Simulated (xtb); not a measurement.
# C2H2FSi (SMILES [C]#C[SiH2]F): GFN2-xTB

Aim: a geometry optimisation of C2H2FSi. 

Program for the calculation: xtb 6.7.1 later snapshot.

8 further runs of the same task are left out: 8 set aside as unsound or not needed.

## (1) Starting point

C2H2FSi has 6 atoms, charge 0, and is taken as a doublet. As SMILES, `[C]#C[SiH2]F`. The shape is that of a GFN2-xTB optimisation. The run starts from this shape.

Bond lengths: C1–C2 1.199 Å, C2–Si3 1.863 Å, Si3–F4 1.606 Å, Si3–H5 1.454 Å, Si3–H6 1.454 Å. Angles: C1–C2–Si3 178.2°, C2–Si3–F4 107.8°, C2–Si3–H5 109.1°, C2–Si3–H6 109.2°, F4–Si3–H5 105.6°, F4–Si3–H6 105.5°, H5–Si3–H6 119.1°.

## (2) A structure relaxation at GFN2-xTB

detailed.inp

```
$chrg 0
$spin 1
$end
```

struc.xyz

```xyz
6

C      0.762240    -2.064150     1.146660
C      0.438240    -1.041070     0.612900
Si    -0.113150     0.522580    -0.237440
F     -1.470170     0.196070    -1.031420
H      0.859890     0.877730    -1.257380
H     -0.477050     1.508840     0.766670
```

Run with:

```
$ xtb --opt vtight -I detailed.inp -- struc.xyz > xtb.out
```

The program printed:

```text
* xtb version 6.7.1
[...]
          :  # basis functions                  24          :
[...]
          :  # electrons                        21          :
[...]
          :  Hamiltonian                  GFN2-xTB          :
[...]
          :  net charge                          0          :
          :  unpaired electrons                  1          :
[...]
   *** convergence criteria satisfied after 12 iterations ***
[...]
   *** GEOMETRY OPTIMIZATION CONVERGED AFTER 3 ITERATIONS ***
[...]
   *** convergence criteria satisfied after 3 iterations ***
[...]
         ::                     SUMMARY                     ::
         :::::::::::::::::::::::::::::::::::::::::::::::::::::
         :: total energy             -11.639400293174 Eh    ::
         :: gradient norm              0.000041461572 Eh/a0 ::
         :: HOMO-LUMO gap              4.114621405400 eV    ::
         ::.................................................::
         :: SCC energy               -11.799084918606 Eh    ::
         :: -> isotropic ES            0.026548872745 Eh    ::
         :: -> anisotropic ES          0.000479420095 Eh    ::
         :: -> anisotropic XC          0.004099751721 Eh    ::
         :: -> dispersion             -0.002954966714 Eh    ::
         :: repulsion energy           0.159684625432 Eh    ::
         :: add. restraining           0.000000000000 Eh    ::
         :: total charge               0.000000000000 e     ::
         :::::::::::::::::::::::::::::::::::::::::::::::::::::
[...]
        11        1.0000           -0.3805813             -10.3561 (HOMO)
        12                         -0.2293718              -6.2415 (LUMO)
[...]
     #   Z          covCN         q      C6AA      α(0)
     1   6          0.982    -0.087    38.658    10.444
     2   6          1.860    -0.111    34.238     9.452
     3  14          3.427     0.562   102.958    19.858
     4   9          0.705    -0.262    11.904     4.074
     5   1          0.921    -0.051     4.125     3.176
     6   1          0.921    -0.051     4.125     3.176
[...]
     #   Z sym  total        # sym  WBO       # sym  WBO       # sym  WBO
 ---------------------------------------------------------------------------
     1   6      3.261 --     2      3.024     3      0.170
     2   6      3.914 --     1      3.024     3      0.820
     3  14      3.843 --     4      1.107     6      0.873     5      0.873
                             2      0.820     1      0.170
     4   9      1.210 --     3      1.107
     5   1      0.997 --     3      0.873
     6   1      0.997 --     3      0.873
 ---------------------------------------------------------------------------
[...]
molecular dipole:
                 x           y           z       tot (Debye)
 q only:        0.353       0.784      -0.012
   full:        0.360       0.899      -0.043       2.463
molecular quadrupole (traceless):
[...]
          | TOTAL ENERGY              -11.639400293174 Eh   |
          | GRADIENT NORM               0.000041461572 Eh/α |
          | HOMO-LUMO GAP               4.114621405400 eV   |
           -------------------------------------------------
[...]
```

Standard error:

```text
normal termination of xtb
```

Run time: 0.025 s. Hardware: 1 thread of Arm Neoverse V2, shared host.

Steps, from the record of the run:

```tsv
step	energy from the first frame kept (eV)
0	0.0000
1	0.0000
2	0.0000
```

## (3) What came out

Level: GFN2-xTB.

| quantity | value |
| --- | --- |
| total energy at the end | -11.63940 Eh |
| dipole moment | 2.46 D |
| HOMO energy (partly filled) | -10.36 eV |
| LUMO energy | -6.24 eV |
| dispersion energy | -7.76 kJ/mol |
| mean polarisability (D4 model) | 50.2 bohr³ |

In words: At the final geometry: Bond lengths: C1–C2 1.199 Å, C2–Si3 1.863 Å, Si3–F4 1.606 Å, Si3–H5 1.454 Å, Si3–H6 1.454 Å. Angles: C1–C2–Si3 178.2°, C2–Si3–F4 107.7°, C2–Si3–H5 109.1°, C2–Si3–H6 109.1°, F4–Si3–H5 105.6°, F4–Si3–H6 105.6°, H5–Si3–H6 119.1°. The optimisation took 3 steps and changed the energy by -0.000 eV.
